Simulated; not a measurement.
# ThAs (WC type): response to moved atoms and strain

Aim: move atoms of ThAs (WC type) or strain its cell, and read the forces, the stress and the rise in energy. This structure was made by substitution into a known type, so it needn't be the compound's stable form.

Program: an electronic-structure code. Level of theory: DFT LDA, scalar-relativistic, plane waves, PAW. These are calculated values, not measurements.

4 further runs of the same task are left out: 4 set aside as unsound or not needed.

### 1 The system as given

It takes space group P-6m2 (No. 187, hexagonal). Conventional cell: a = 3.959 Å, b = 3.959 Å, c = 3.832 Å, α = 90.00°, β = 90.00°, γ = 120.00°. Th (site symmetry -6m2) has 6 As at 2.98 Å as nearest neighbours. As (site symmetry -6m2) is surrounded by 6 Th at 2.98 Å.

Structure file:

```cif
data_structure
_symmetry_space_group_name_H-M 'P-6m2'
_symmetry_Int_Tables_number 187
_cell_length_a 3.9588
_cell_length_b 3.9588
_cell_length_c 3.8316
_cell_angle_alpha 90.000
_cell_angle_beta 90.000
_cell_angle_gamma 120.000
_cell_volume 52.00
loop_
_atom_site_label
_atom_site_type_symbol
_atom_site_symmetry_multiplicity
_atom_site_Wyckoff_symbol
_atom_site_fract_x
_atom_site_fract_y
_atom_site_fract_z
_atom_site_occupancy
Th1 Th 1 a 0.00000 0.00000 0.00000 1
As1 As 1 f 0.66667 0.33333 0.50000 1
```

This cell comes from an earlier session at LDA: 26.002 Å³/atom at 0.04 GPa, on a 10×10×8 mesh.

The changes: atom 1 (Th) moved 0.02 Å along y; strain e4 = +0.03, atoms carried along.

### 2 Atom 1 (Th) moved 0.02 Å along y

Contents of input.yaml:

```yaml
crystal:
  lattice:
    - [3.958766429, 0.0, 0.0]
    - [-1.9793832145, 3.4283922952, 0.0]
    - [0.0, 0.0, 3.8316396906]
  atoms:
    - { symbol: Th, position: [0.0029168191, 0.0058336381, 0.0] }
    - { symbol: As, position: [0.6666666667, 0.3333333333, 0.5] }
basis:
  ecutwfc: 420
  ecutrho_ratio: 4
kpoints:
  mp_grid: { grid: [10, 10, 8] }
hamiltonian:
  xc: lda
scf:
  occupations: { method: gaussian, width: 0.05 }
output:
  forces: true
  stress: true
  eigenvalues: true
```

Log (excerpt; [...] marks lines left out):

```text
Warning: RAYON_NUM_THREADS=4 ignored (pool sized by the plan → 4); use --threads N
[...]
Pseudopotentials: kind: paw
Pseudopotential: Th, paw, valence charge 12, recommended cutoff 420 eV (normal), Th.paw
Pseudopotential: As, paw, valence charge 15, recommended cutoff 420 eV (normal), As.paw
Functional definition: SPW92
[...]
Crystal: 2 atoms, lattice volume = 52.004 Å³
Basis set: ecut = 420 eV, 1021 PW (Γ)
Bands: 18, of which v1, the nominal top of the filled ones, is band 14 counted from 1 (13 counted from 0)
Symmetry: 4 space group operations
Space group: Amm2 (ITA 38), of the structure as read, at distance tolerance 3.7e-5 Å
k-points: 155 of 800 (time reversal used)
[...]
SCF iter   1: F=—  HF=-17648.317406 eV  |F-HF|=—  |Δ(HF+E_count)|=         —  Δρ=8.04e-3  dr2=1.89e-2  ethr=1.77e-3  ⟨swp⟩=4.1  Hψ=11189  notcnv=0
[...]
SCF iter   6: F=-17648.314333 eV  HF=-17648.314333 eV  |F-HF|=2.39e-8  |Δ(HF+E_count)|=   1.85e-6  Δρ=1.36e-5  dr2=6.36e-8  ethr=3.70e-10  ⟨swp⟩=6.3  Hψ=15877  notcnv=0
[...]
SCF converged after 6 iterations
Free energy (F): -17648.314333 eV
[...]
E sigma→0 (E₀):  -17648.312714 eV
Entropy (-TS):   -0.003238 eV (-1.619 meV/atom)
Fermi energy:    13.754708 eV
[...]
--- Forces (eV/Å), atoms counted from 1 ---
  atom   1  Th     0.00000000    -0.11615781    -0.00000000
  atom   2  As     0.00000000     0.11615639     0.00000000
[...]
--- Stress (GPa, compression-positive) ---
        0.376667       0.000000      -0.000000
        0.000000      -0.277058      -0.000000
       -0.000000      -0.000000       0.056529
  P = ⅓ Tr σ = 0.0520 GPa (0.520 kbar)
--- Band table (eV; the first three rows and the last of 155) ---
  k-point 0: bands = ["-25.9287", "-21.1797", "-21.1795", "-21.1724", "-21.1571", "-21.1570", "-3.5013", "-3.4844", "-3.4780", "2.2584", "11.8862", "11.9160", "12.1434", "13.1114", "14.1530", "15.4759", "15.5052", "15.7377"]
[...]
```

Wall time 5.8 s (4 threads of an Arm CPU, shared host); peak memory 0.48 GiB.

Read off: volume 26.002 Å³/atom, pressure 0.05 GPa, a metal on this mesh.

Forces on the atoms, as numbers:

| atom | x (eV/Å) | y (eV/Å) | z (eV/Å) |
| --- | --- | --- | --- |
| Th1 | 0.000 | -0.116 | 0.000 |
| As2 | 0.000 | 0.116 | 0.000 |

### 3 Strain e4 = +0.03, atoms carried along

Contents of input.yaml:

```yaml
crystal:
  lattice:
    - [3.958766429, 0.0, 0.0]
    - [-1.9793832145, 3.4283922952, 0.0514258844]
    - [0.0, 0.0574745954, 3.8316396906]
  atoms:
    - { symbol: Th, position: [0.0, 0.0, 0.0] }
    - { symbol: As, position: [0.6666666667, 0.3333333333, 0.5] }
basis:
  ecutwfc: 420
  ecutrho_ratio: 4
kpoints:
  mp_grid: { grid: [10, 10, 8] }
hamiltonian:
  xc: lda
scf:
  occupations: { method: gaussian, width: 0.05 }
output:
  forces: true
  stress: true
  eigenvalues: true
```

Log (excerpt; [...] marks lines left out):

```text
Warning: RAYON_NUM_THREADS=4 ignored (pool sized by the plan → 4); use --threads N
[...]
[... 4 set-up lines as earlier in the session ...]
[...]
Crystal: 2 atoms, lattice volume = 51.992 Å³
Basis set: ecut = 420 eV, 1033 PW (Γ)
Bands: 18, of which v1, the nominal top of the filled ones, is band 14 counted from 1 (13 counted from 0)
Symmetry: 2 space group operations
Space group: Cm (ITA 8), of the structure as read, at distance tolerance 3.7e-5 Å
k-points: 227 of 800 (time reversal used)
[...]
SCF iter   1: F=—  HF=-17648.310353 eV  |F-HF|=—  |Δ(HF+E_count)|=         —  Δρ=8.02e-3  dr2=1.88e-2  ethr=1.77e-3  ⟨swp⟩=4.1  Hψ=16405  notcnv=0
[...]
SCF iter   7: F=-17648.307324 eV  HF=-17648.307324 eV  |F-HF|=1.41e-9  |Δ(HF+E_count)|=   1.76e-7  Δρ=6.51e-6  dr2=2.30e-8  ethr=3.70e-10  ⟨swp⟩=5.5  Hψ=18450  notcnv=0
[...]
SCF converged after 7 iterations
Free energy (F): -17648.307324 eV
[...]
E sigma→0 (E₀):  -17648.305833 eV
Entropy (-TS):   -0.002981 eV (-1.491 meV/atom)
Fermi energy:    13.759905 eV
[...]
--- Forces (eV/Å), atoms counted from 1 ---
  atom   1  Th     0.00000000     0.01704624    -0.00060134
  atom   2  As     0.00000000    -0.01704680     0.00060136
[...]
--- Stress (GPa, compression-positive) ---
        0.104781       0.000000       0.000000
        0.000000       0.154509      -1.690511
        0.000000      -1.690511       0.159029
  P = ⅓ Tr σ = 0.1394 GPa (1.394 kbar)
--- Band table (eV; the first three rows and the last of 227) ---
  k-point 0: bands = ["-25.9223", "-21.1772", "-21.1769", "-21.1692", "-21.1542", "-21.1542", "-3.5128", "-3.4755", "-3.4605", "2.2598", "11.9017", "11.9037", "12.1488", "13.1096", "14.1564", "15.4941", "15.5027", "15.7386"]
[...]
```

Run time: 8.6 s. Hardware: 4 threads of an Arm CPU, shared host; peak memory 0.54 GiB.

In short: volume 25.996 Å³/atom, pressure 0.14 GPa, metallic.

### 4 Results

| change | change of free energy (meV/atom) | largest force (eV/Å) | largest change of stress (GPa) |
| --- | --- | --- | --- |
| atom 1 (Th) moved 0.02 Å along y | 0.58 | 0.116 | 0.33 |
| strain e4 = +0.03, atoms carried along | 4.09 | 0.017 | 1.69 |

Moving atom 1 by 0.02 Å meets a restoring force of 0.116 eV/Å along the move, a force constant of about 5.8 eV/Å². The strain e4 = +0.03 changes that stress component by -1.69 GPa (compression positive), a ratio of 56 GPa; that is a secant over a finite strain with the atoms carried along, not the elastic constant. No change lowers the energy by more than 0.5 meV/atom; other distortions weren't tried. Spin–orbit coupling is left out, though the cell holds Th; in elements this heavy it can shift levels and gaps by tenths of an eV.
